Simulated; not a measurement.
# Ca: what a guessed cell relaxes into, part 2 of 2

Where does this trial cell of Ca go when cell and atoms are let free?

DFT PBE, scalar-relativistic, plane waves, PAW. The steps go on from the part before.

## Step 4: Full relaxation

The end of the coarse run is made exact in the group found at a tolerance of 0.06 Å and reduced to its primitive cell, now 3 atoms.

input.yaml reads:

```yaml
crystal:
  lattice:
    - [7.2733614495, 0.0, 0.0]
    - [-3.6366807248, 6.2989157862, 0.0]
    - [0.0, 0.0, 3.5311522306]
  atoms:
    - { symbol: Ca, position: [0.5, 0.5, 0.5] }
    - { symbol: Ca, position: [0.5, 0.0, 0.5] }
    - { symbol: Ca, position: [0.0, 0.5, 0.5] }
basis:
  ecutwfc: 420
kpoints:
  mp_grid: { grid: [6, 6, 14] }
hamiltonian:
  xc: pbe
scf:
  occupations: { method: gaussian, width: 0.1 }
output:
  forces: true
  stress: true
  eigenvalues: true
  write_density: true
  write_potential: true
  elf: true
  volumetric_format: npy
relax:
  adjacent_minimum: "off"
  f_tol: 0.01
  max_steps: 80
  cell: { stress_tol: 0.05 }
```

On the command line:

```bash
$ dft run input.yaml --threads 1 --pin off --max-ram 2560MiB --backend cpu --events-out ev --progress --plain --runs-dir out
```

The log of the run:

```text
Warning: RAYON_NUM_THREADS=1 ignored (pool sized by the plan → 1); use --threads N
Engine: dft, aarch64-unknown-linux-gnu
Pseudopotentials: kind: paw
Pseudopotential: Ca, paw, valence charge 10, recommended cutoff 420 eV (normal), Ca.paw
Functional definition: PBE
  parameter kappa = 0.804
  parameter beta = 0.06672455060314922
  exchange = pbe_x(kappa = kappa, mu = beta*pi^2/3)
  correlation = pbe_c(beta = beta)
Crystal: 3 atoms, lattice volume = 161.777 Å³
Basis set: ecut = 420 eV, 3143 PW (Γ), exchange–correlation on 100×100×48 points (8 copies of the dense FFT grid, shifted against one another)
Bands: 19, of which v1, the nominal top of the filled ones, is band 15 counted from 1 (14 counted from 0)
Symmetry: 24 space group operations
Space group: P6/mmm (ITA 191), of the structure as read, at distance tolerance 5.4e-5 Å
k-points: 56 of 504
Non-local potential: Ca, projectors of the file, l = 0: 3, l = 1: 2, l = 2: 2
PAW form: soft (Blöchl's): semilocal exchange-correlation on the pseudo side does not see the compensation charge
PAW one-centre angular grid: Ca, 110 points (default); XC on 64 Gauss nodes
Initial density: superposition of atomic densities (neutral atoms: chi_scale 0, normalization atom), corrected by the library's trained network
Initial wavefunctions: pseudopotential atomic-orbital guess
Functional: x = pbe(κ = 0.804, μ = 0.2195149727645171), c = pbe(β = 0.06672455060314922)
SCF iter   1: F=—  HF=-5448.978772 eV  |F-HF|=—  |Δ(HF+E_count)|=         —  Δρ=1.96e-3  dr2=4.42e-2  ethr=1.77e-3  ⟨swp⟩=6.6  Hψ=5611  notcnv=0
preconditioner: auto → LDOS  [metal: Δε(μ)=0.023 eV  Ē_g=1.985 eV  σ=0.100 eV  W_gap=0.13  n_scr=32 (ndim 8)  ℏωp=7.2 eV  f_vac=0.051  D(μ)=3.55/eV (n_scr^D=14)  β→1.0]
SCF iter   2: F=—  HF=-5448.971793 eV  |F-HF|=—  |Δ(HF+E_count)|=   6.98e-3  Δρ=7.49e-4  dr2=4.31e-3  ethr=1.47e-4  ⟨swp⟩=1.9  Hψ=1668  notcnv=0
SCF iter   3: F=—  HF=-5448.971952 eV  |F-HF|=—  |Δ(HF+E_count)|=   1.59e-4  Δρ=3.50e-4  dr2=6.20e-4  ethr=1.44e-5  ⟨swp⟩=2.0  Hψ=1221  notcnv=0
SCF iter   4: F=—  HF=-5448.971992 eV  |F-HF|=—  |Δ(HF+E_count)|=   4.03e-5  Δρ=1.37e-4  dr2=3.99e-5  ethr=2.07e-6  ⟨swp⟩=2.1  Hψ=1322  notcnv=0
SCF iter   5: F=—  HF=-5448.971962 eV  |F-HF|=—  |Δ(HF+E_count)|=   3.00e-5  Δρ=3.24e-5  dr2=3.50e-6  ethr=1.33e-7  ⟨swp⟩=3.0  Hψ=2008  notcnv=0
SCF iter   6: F=-5448.971963 eV  HF=-5448.971963 eV  |F-HF|=2.95e-8  |Δ(HF+E_count)|=   5.39e-7  Δρ=6.00e-6  dr2=4.80e-8  ethr=3.33e-10  ⟨swp⟩=10.8  Hψ=9162  notcnv=0
SCF 1 converged in 6 iterations: F = -5448.971963 eV  dr2 = 4.80e-8
relax step   1: F+E_penalty+E_count = -5448.97196281 eV  Δ(F+E_penalty+E_count) = +0.000e0 eV  max|allowed force component| = 8.327e-30 eV/Å  Δτ_max = 0.0000 Å  P = +0.184 GPa  Ω = 161.777 Å³  (6 SCF iters, dr2 threshold 1.00e-7 eV, accepted)
Crystal: 3 atoms, lattice volume = 162.941 Å³
Basis set: ecut = 420 eV, 3167 PW (Γ), exchange–correlation on 100×100×48 points (8 copies of the dense FFT grid, shifted against one another)
Initial density: handed on by an earlier stage of this run
Initial wavefunctions: those handed on with the density
iter 1 solved again at ethr=4.30e-7 eV; its pass at ethr=3.10e-3 eV (dr2=1.29e-4 eV) is discarded
SCF iter   1: F=—  HF=-5448.973214 eV  |F-HF|=—  |Δ(HF+E_count)|=         —  Δρ=1.37e-4  dr2=1.08e-4  ethr=4.30e-7  ⟨swp⟩=2.8  Hψ=7177  notcnv=0
preconditioner: auto → LDOS  [metal: Δε(μ)=0.022 eV  Ē_g=1.978 eV  σ=0.100 eV  W_gap=0.12  n_scr=32 (ndim 8)  ℏωp=7.1 eV  f_vac=0.023  D(μ)=3.74/eV (n_scr^D=32)  β→1.0]
SCF iter   2: F=—  HF=-5448.973145 eV  |F-HF|=—  |Δ(HF+E_count)|=   6.93e-5  Δρ=4.09e-5  dr2=5.77e-6  ethr=3.61e-7  ⟨swp⟩=2.0  Hψ=1246  notcnv=0
SCF iter   3: F=—  HF=-5448.973146 eV  |F-HF|=—  |Δ(HF+E_count)|=   6.03e-7  Δρ=1.50e-5  dr2=6.34e-7  ethr=1.92e-8  ⟨swp⟩=2.8  Hψ=1826  notcnv=0
SCF iter   4: F=-5448.973146 eV  HF=-5448.973146 eV  |F-HF|=1.44e-8  |Δ(HF+E_count)|=   1.24e-7  Δρ=4.39e-6  dr2=3.37e-8  ethr=6.84e-10  ⟨swp⟩=11.3  Hψ=7850  notcnv=0
SCF 2 converged in 4 iterations: F = -5448.973146 eV  dr2 = 3.37e-8
relax step   2: F+E_penalty+E_count = -5448.97314560 eV  Δ(F+E_penalty+E_count) = -1.183e-3 eV  max|allowed force component| = 1.823e-29 eV/Å  Δτ_max = 0.0000 Å  P = +0.115 GPa  Ω = 162.941 Å³  energy of the carried Pulay correction = -3.610e-5 eV  (4 SCF iters, dr2 threshold 2.05e-7 eV, accepted)
Crystal: 3 atoms, lattice volume = 164.982 Å³
Basis set: ecut = 420 eV, 3203 PW (Γ), exchange–correlation on 100×100×48 points (8 copies of the dense FFT grid, shifted against one another)
iter 1 solved again at ethr=1.38e-6 eV; its pass at ethr=3.10e-3 eV (dr2=4.15e-4 eV) is discarded
SCF iter   1: F=—  HF=-5448.973941 eV  |F-HF|=—  |Δ(HF+E_count)|=         —  Δρ=2.20e-4  dr2=3.08e-4  ethr=1.38e-6  ⟨swp⟩=2.2  Hψ=6686  notcnv=0
preconditioner: auto → LDOS  [metal: Δε(μ)=0.016 eV  Ē_g=1.971 eV  σ=0.100 eV  W_gap=0.09  n_scr=32 (ndim 8)  ℏωp=7.1 eV  f_vac=0.026  D(μ)=3.80/eV (n_scr^D=32)  β→1.0]
SCF iter   2: F=—  HF=-5448.973880 eV  |F-HF|=—  |Δ(HF+E_count)|=   6.07e-5  Δρ=6.81e-5  dr2=1.61e-5  ethr=1.03e-6  ⟨swp⟩=2.0  Hψ=1247  notcnv=0
SCF iter   3: F=—  HF=-5448.973835 eV  |F-HF|=—  |Δ(HF+E_count)|=   4.58e-5  Δρ=2.43e-5  dr2=1.61e-6  ethr=5.38e-8  ⟨swp⟩=2.1  Hψ=1357  notcnv=0
SCF iter   4: F=—  HF=-5448.973834 eV  |F-HF|=—  |Δ(HF+E_count)|=   2.98e-7  Δρ=7.57e-6  dr2=9.31e-8  ethr=5.38e-9  ⟨swp⟩=2.1  Hψ=1954  notcnv=0
SCF iter   5: F=-5448.973834 eV  HF=-5448.973834 eV  |F-HF|=2.45e-9  |Δ(HF+E_count)|=   2.25e-8  Δρ=1.32e-6  dr2=3.91e-9  ethr=1.91e-10  ⟨swp⟩=10.3  Hψ=7183  notcnv=0
SCF 3 converged in 5 iterations: F = -5448.973834 eV  dr2 = 3.91e-9
relax step   3: F+E_penalty+E_count = -5448.97383428 eV  Δ(F+E_penalty+E_count) = -6.887e-4 eV  max|allowed force component| = 7.012e-29 eV/Å  Δτ_max = 0.0000 Å  P = +0.002 GPa  Ω = 164.982 Å³  energy of the carried Pulay correction = -9.913e-5 eV  (5 SCF iters, dr2 threshold 5.73e-8 eV, accepted)
Initial wavefunctions: pseudopotential atomic-orbital guess (no wavefunctions were taken with the density)
iter 1 solved again at ethr=5.47e-7 eV; its pass at ethr=3.10e-3 eV (dr2=1.64e-4 eV) is discarded
SCF iter   1: F=—  HF=-5448.973981 eV  |F-HF|=—  |Δ(HF+E_count)|=         —  Δρ=1.82e-5  dr2=7.00e-8  ethr=5.47e-7  ⟨swp⟩=4.2  Hψ=8610  notcnv=0
eigensolver tolerance schedule: the retry pair's looser diagonalisation over-reported the residual by 2341.63 of it (diagonalisation noise at 0.70 of the residual, at the tolerance the schedule requests for it); recorded, not acted on — ethr = c·dr2/N_el stays at c = 1.0e-1
preconditioner: auto → LDOS  [metal: Δε(μ)=0.012 eV  Ē_g=1.970 eV  σ=0.100 eV  W_gap=0.07  n_scr=32 (ndim 8)  ℏωp=7.1 eV  f_vac=0.026  D(μ)=3.82/eV (n_scr^D=32)  β→1.0]
SCF iter   2: F=—  HF=-5448.973934 eV  |F-HF|=—  |Δ(HF+E_count)|=   4.74e-5  Δρ=1.78e-6  dr2=2.59e-9  ethr=2.33e-10  ⟨swp⟩=2.8  Hψ=2049  notcnv=0
SCF iter   3: F=—  HF=-5448.973934 eV  |F-HF|=—  |Δ(HF+E_count)|=  7.55e-11  Δρ=3.19e-7  dr2=2.60e-10  ethr=8.64e-12  ⟨swp⟩=2.4  Hψ=1921  notcnv=0
SCF iter   4: F=—  HF=-5448.973934 eV  |F-HF|=—  |Δ(HF+E_count)|=  7.37e-11  Δρ=1.27e-7  dr2=5.78e-11  ethr=1.00e-12  ⟨swp⟩=7.2  Hψ=5197  notcnv=0
SCF iter   5: F=-5448.973934 eV  HF=-5448.973934 eV  |F-HF|=2.55e-11  |Δ(HF+E_count)|=  1.18e-11  Δρ=8.09e-8  dr2=1.52e-11  ethr=1.00e-12  ⟨swp⟩=6.0  Hψ=4261  notcnv=0
the search or the solves at the SCF's close seem to have found levels that the self-consistency loop had missed (the run counts 1). By its estimate they hold under 1e-12 electrons; where the run keeps them, the occupations were computed again with them
SCF 4 converged in 5 iterations: F = -5448.973934 eV  dr2 = 1.52e-11
relax step   4: F+E_penalty+E_count = -5448.97393403 eV  Δ(F+E_penalty+E_count) = -9.975e-5 eV  max|allowed force component| = 4.488e-29 eV/Å  Δτ_max = 0.0000 Å  P = +0.002 GPa  Ω = 164.982 Å³  stress off target by 9.76e-3 GPa  SCF on the basis re-selected at this cell (its energy is not comparable with the rows above)  (5 SCF iters)
basis re-selected at this cell: Δ(F+E_penalty+E_count) = -9.975e-5 eV, ΔP = +0.000 GPa vs the last step (what re-selecting the basis moved, of the pressure what is left beyond the Pulay correction that the steps carried, after the strain that the cell walked since its last selection, with what the two solves' SCF thresholds leave and, on support functions, any second-order correction that the steps lacked; it is no measure of the basis error at this ecutwfc). This SCF's stress stands 9.76e-3 GPa from its target on what of the cell is left free (relax.cell.stress_tol is 5.00e-2 GPa) and its largest allowed force component is 4.49e-29 eV/Å (relax.f_tol is 1.00e-2 eV/Å): within both
SCF converged after 5 iterations
Free energy (F): -5448.973934 eV
Harris-Foulkes:  -5448.973934 eV  (|F-HF|=2.55e-11)
Internal energy: -5448.954849 eV  (E = F + TS)
E sigma→0 (E₀):  -5448.964392 eV
Entropy (-TS):   -0.019085 eV (-6.362 meV/atom)
Fermi energy:    3.211357 eV
--- Per-component energies (eV) ---
  E_band       = -588.913497
  E_kinetic    = 825.160598
  E_local      = -3042.299205  (includes V_loc(G=0)·N_el)
  E_nonlocal   = 191.300120
  E_hartree    = 1068.354210
  E_xc         = -406.316170
  E_vxc        = -506.346696  (∫ρ·V_xc dr)
  E_paw        = -2574.733801  (= ΣΔE_a)
  E_vpaw       = -193.436827  (= ΣTr[D̂ρ^β])
  E_aug_tail   = -0.000018  (compensation charges beyond the density's cutoff)
  E_ewald      = -1510.420583
  E_smearing   = -0.019085  (= −TS)
  E_closure    = 0.000000  (closes the sum)
  Σ components = -5448.973934   (vs F -5448.973934, Δ=0.00e0)
--- Forces (eV/Å), atoms counted from 1 ---
  atom   1  Ca     0.00000000     0.00000000     0.00000000
  atom   2  Ca     0.00000000    -0.00000000     0.00000000
  atom   3  Ca    -0.00000000    -0.00000000     0.00000000
  max |Σ_I F_I| component: 1.18e-28 eV/Å
--- Stress (GPa, compression-positive) ---
       -0.001826       0.000000       0.000000
        0.000000      -0.001826       0.000000
        0.000000       0.000000       0.009759
  P = ⅓ Tr σ = 0.0020 GPa (0.020 kbar)
--- Band table (eV; the first three rows and the last of 56) ---
  k-point 0: bands = ["-39.3036", "-39.2876", "-39.2876", "-20.3715", "-20.3715", "-20.3480", "-20.2932", "-20.1802", "-20.1733", "-20.1733", "-20.1633", "-20.1633", "-0.4017", "2.5788", "2.5788", "2.9695", "3.1277", "3.9370", "3.9461"]
  k-point 1: bands = ["-39.3029", "-39.2869", "-39.2869", "-20.3705", "-20.3705", "-20.3469", "-20.2924", "-20.1893", "-20.1726", "-20.1726", "-20.1719", "-20.1719", "-0.3317", "2.6569", "2.6569", "2.9613", "3.1668", "3.9368", "3.9368"]
  k-point 2: bands = ["-39.3008", "-39.2849", "-39.2849", "-20.3678", "-20.3678", "-20.3436", "-20.2902", "-20.2146", "-20.1961", "-20.1961", "-20.1704", "-20.1704", "-0.1250", "2.8810", "2.8810", "2.9366", "3.2795", "3.9068", "3.9068"]
  k-point 55: bands = ["-39.2809", "-39.2809", "-39.2730", "-20.3478", "-20.3478", "-20.3411", "-20.3352", "-20.3162", "-20.3162", "-20.2401", "-20.2401", "-20.1688", "2.9007", "2.9007", "3.2976", "3.2976", "3.3290", "4.3134", "4.3134"]
--- Relaxed structure (3 steps of the walk, 3 accepted, 1 SCFs on fresh bases) ---
  F+E_penalty+E_count = -5448.97393403 eV   max|allowed force component| = 4.488e-29 eV/Å   (the final SCF, on the basis selected at the relaxed cell)
  cell:  # Å, volume = 164.9820 Å³
    - [7.31503701860637, 2.9033074079448187e-11, 0.0]
    - [-3.6575185093283284, 6.335007887722182, 0.0]
    - [0.0, 0.0, 3.5601867024633886]
  atoms:
    - { symbol: Ca, position: [0.49999999999999994, 0.4999999999999999, 0.49999999999999994] }
    - { symbol: Ca, position: [0.49999999999999994, 0.0, 0.49999999999999994] }
    - { symbol: Ca, position: [5.551115123125783e-17, 0.49999999999999994, 0.49999999999999994] }
```

It took 39 s on 1 thread of Arm Neoverse V2, shared host; peak memory 0.44 GiB.

The steps of the relaxation:

```csv
step,energy from step 1 (eV/cell),largest force component (eV/Å),pressure (GPa),volume (Å³)
1,0.0000,0.0000,0.18,161.78
2,-0.0012,0.0000,0.12,162.94
3,-0.0019,0.0000,0.00,164.98
4,-0.0020,0.0000,0.00,164.98
```

Step 1 is the start. Step 4 repeats the geometry before it on a plane-wave basis chosen anew for that cell, so its energy need not be comparable with the rows above.

|  | before | after | change |
| --- | --- | --- | --- |
| a (Å) | 7.273 | 7.315 | +0.6 % |
| b (Å) | 7.273 | 7.315 | +0.6 % |
| c (Å) | 3.531 | 3.560 | +0.8 % |
| volume (Å³/atom) | 53.93 | 54.99 | +2.0 % |
| shortest distance (Å) | 3.531 | 3.560 | +0.8 % |
| space group (0.01 Å) | P6/mmm | P6/mmm | same |

The run keeps the 24 symmetry operations of the start, so it could not have lowered the symmetry.

Density in a lattice plane of the grid's cell (edges 7.32 and 7.32 Å, at 0.500 of the third edge), which holds Ca.

Values in e/Å³, 12 rows by 12 columns:
```
0.01 0.01 0.02 0.04 0.27 2.58 2.61 0.28 0.04 0.02 0.01 0.01
0.01 0.02 0.03 0.05 0.12 0.27 0.13 0.05 0.03 0.02 0.01 0.01
0.02 0.04 0.05 0.06 0.07 0.07 0.06 0.05 0.04 0.02 0.02 0.02
0.12 0.27 0.12 0.07 0.07 0.07 0.14 0.27 0.10 0.04 0.03 0.04
2.70 2.58 0.27 0.07 0.07 0.33 2.65 2.55 0.27 0.05 0.05 0.28
6.84 2.61 0.13 0.06 0.14 2.65 6.73 2.65 0.14 0.06 0.13 2.61
2.70 0.28 0.05 0.05 0.27 2.55 2.65 0.33 0.07 0.07 0.27 2.58
0.12 0.04 0.03 0.04 0.10 0.27 0.14 0.07 0.07 0.07 0.12 0.27
0.02 0.02 0.02 0.02 0.04 0.05 0.06 0.07 0.07 0.06 0.05 0.04
0.01 0.01 0.01 0.02 0.03 0.05 0.13 0.27 0.12 0.05 0.03 0.02
0.01 0.01 0.01 0.02 0.04 0.28 2.61 2.58 0.27 0.04 0.02 0.01
0.01 0.01 0.01 0.02 0.12 2.70 6.84 2.70 0.12 0.02 0.01 0.01
```
Columns run along the first of these edges and rows up along the second, over one cell in 12 and 12 even steps from the bottom left corner. Atoms in the plane (fractional): Ca at (0.50, 0.50), Ca at (0.50, 0.00), Ca at (0.00, 0.50).

ELF in the same plane.

Values, 12 rows by 12 columns:
```
0.16 0.23 0.30 0.07 0.31 0.85 0.84 0.32 0.08 0.30 0.23 0.16
0.25 0.30 0.34 0.12 0.09 0.26 0.09 0.12 0.34 0.31 0.25 0.23
0.14 0.07 0.12 0.27 0.22 0.22 0.25 0.13 0.07 0.14 0.31 0.30
0.12 0.31 0.09 0.22 0.53 0.23 0.11 0.30 0.10 0.07 0.34 0.08
0.85 0.85 0.26 0.22 0.23 0.29 0.84 0.85 0.30 0.13 0.12 0.32
0.76 0.84 0.09 0.25 0.11 0.84 0.76 0.84 0.11 0.25 0.09 0.84
0.85 0.32 0.12 0.13 0.30 0.85 0.84 0.29 0.23 0.22 0.26 0.85
0.12 0.08 0.34 0.07 0.10 0.30 0.11 0.23 0.53 0.22 0.09 0.31
0.14 0.30 0.31 0.14 0.07 0.13 0.25 0.22 0.22 0.27 0.12 0.07
0.25 0.23 0.25 0.31 0.34 0.12 0.09 0.26 0.09 0.12 0.34 0.30
0.16 0.16 0.23 0.30 0.08 0.32 0.84 0.85 0.31 0.07 0.30 0.23
0.12 0.16 0.25 0.14 0.12 0.85 0.76 0.85 0.12 0.14 0.25 0.16
```
Columns run along the first of these edges and rows up along the second, over one cell in 12 and 12 even steps from the bottom left corner. Atoms in the plane (fractional): Ca at (0.50, 0.50), Ca at (0.50, 0.00), Ca at (0.00, 0.50).

Both are smooth fields of the valence electrons: close to the nuclei they are not physical.

The highest ELF values outside the cores: 0.71 between the atoms, 2.5 Å from Ca.

## Step 5: A run with other settings

input.yaml: that of step 4 with these lines changed.

```diff
@@ -17,10 +17,7 @@
   occupations: { method: gaussian, width: 0.1 }
+  max_iter: 60
 output:
   forces: true
+  eigenvalues: true
   stress: true
-  eigenvalues: true
-  write_density: true
-  write_potential: true
-  elf: true
-  volumetric_format: npy
 relax:
@@ -30 +27,4 @@
   cell: { stress_tol: 0.05 }
+magnetization:
+  spin_polarized: true
+  initial_magnetization: 15
```

On the command line:

```bash
$ dft run input.yaml --threads 1 --pin off --max-ram 2560MiB --backend cpu --events-out ev --progress --plain --runs-dir out
```

The log of the run, cut to the lines that bear on the results:

```text
Warning: RAYON_NUM_THREADS=1 ignored (pool sized by the plan → 1); use --threads N
[...]
[... 3 set-up lines as earlier in the session ...]
[...]
Crystal: 3 atoms, lattice volume = 161.777 Å³
Basis set: ecut = 420 eV, 3143 PW (Γ), exchange–correlation on 100×100×48 points (8 copies of the dense FFT grid, shifted against one another)
Bands: 27, of which v1, the nominal top of the filled ones, is band 15 counted from 1 (14 counted from 0)
[... 1 set-up line as earlier in the session ...]
[...]
WARN: the starting moments were not kept: the SCF closed with an absolute magnetisation of 4.8e-5 μB, where they sum to 15 μB in size (3 sites). That is at most 0.1 of that sum. Measured as dr2_m measures the in/out step, that magnetisation stands 4.9e-11 eV from none, at or under the [...]
        0.000000       0.000000       0.009862
  P = ⅓ Tr σ = 0.0020 GPa (0.020 kbar)
--- Band table (eV; the first three rows and the last of 112) ---
[...]
--- Relaxed structure (3 steps of the walk, 3 accepted, 1 SCFs on fresh bases) ---
  F+E_penalty+E_count = -5448.97393394 eV   max|allowed force component| = 2.700e-29 eV/Å   (the final SCF, on the basis selected at the relaxed cell)
  cell:  # Å, volume = 164.9837 Å³
    - [7.31507934764418, 2.903324227458056e-11, 0.0]
    - [-3.6575396738472334, 6.335044545744243, 0.0]
    - [0.0, 0.0, 3.560182258614261]
  atoms:
    - { symbol: Ca, position: [0.5, 0.4999999999999999, 0.5] }
    - { symbol: Ca, position: [0.5, 0.0, 0.5] }
    - { symbol: Ca, position: [0.0, 0.49999999999999994, 0.5] }
```

Wall time 2.2 min (1 thread of Arm Neoverse V2, shared host); peak memory 0.63 GiB.

## Step 6: Checking the result

This run ends as converged, with warnings (seeded moment not kept). Its log warns: «the starting moments were not kept: the SCF closed with an absolute magnetisation of 4.8e-5 μB, where they sum to 15 μB in size (3 sites) ...»

In the input, magnetization.spin_polarized is true; magnetization.initial_magnetization is 15. A typed moment is only a start; here the run ends at the energy of the run without it (within 1 meV an atom), so the result stands.

No remedy is needed.

```csv
run,ending,energy change,pressure (GPa),gap (eV),force (eV/Å),cycles,time
step 4,converged,0,0.0,0.00,0.00,-,39 s
altered,converged,0.0 meV/atom,0.0,0.00,0.00,-,2.2 min
```

With the changed spin polarisation the energy stays within 0.5 meV/atom: no moment survives, so both runs end on the same non-magnetic state.

## Step 7: Summary of results

The summary covers parts 1 to 2. Changes of volume or cell count from the first structure of part 1.

| quantity | value |
| --- | --- |
| symmetry at the end (tolerance 0.05 Å) | space group P6/mmm (No. 191) |
| conventional cell | a = 7.315 Å, b = 7.315 Å, c = 3.560 Å, α = 90.00°, β = 90.00°, γ = 120.00° |
| volume | 54.99 Å³/atom |
| energy over the standard state | +0.54 eV/atom |
| gap on the mesh | none (metal) |

The symmetry goes from space group P6_3/mmc (No. 194) to space group P6/mmm (No. 191), and the volume per atom grows by 16.0 % from the first guess. It lies above the element's standard state, so it is metastable at best. No finished test with a distortion of lower symmetry is shown, so the end may be a saddle point.
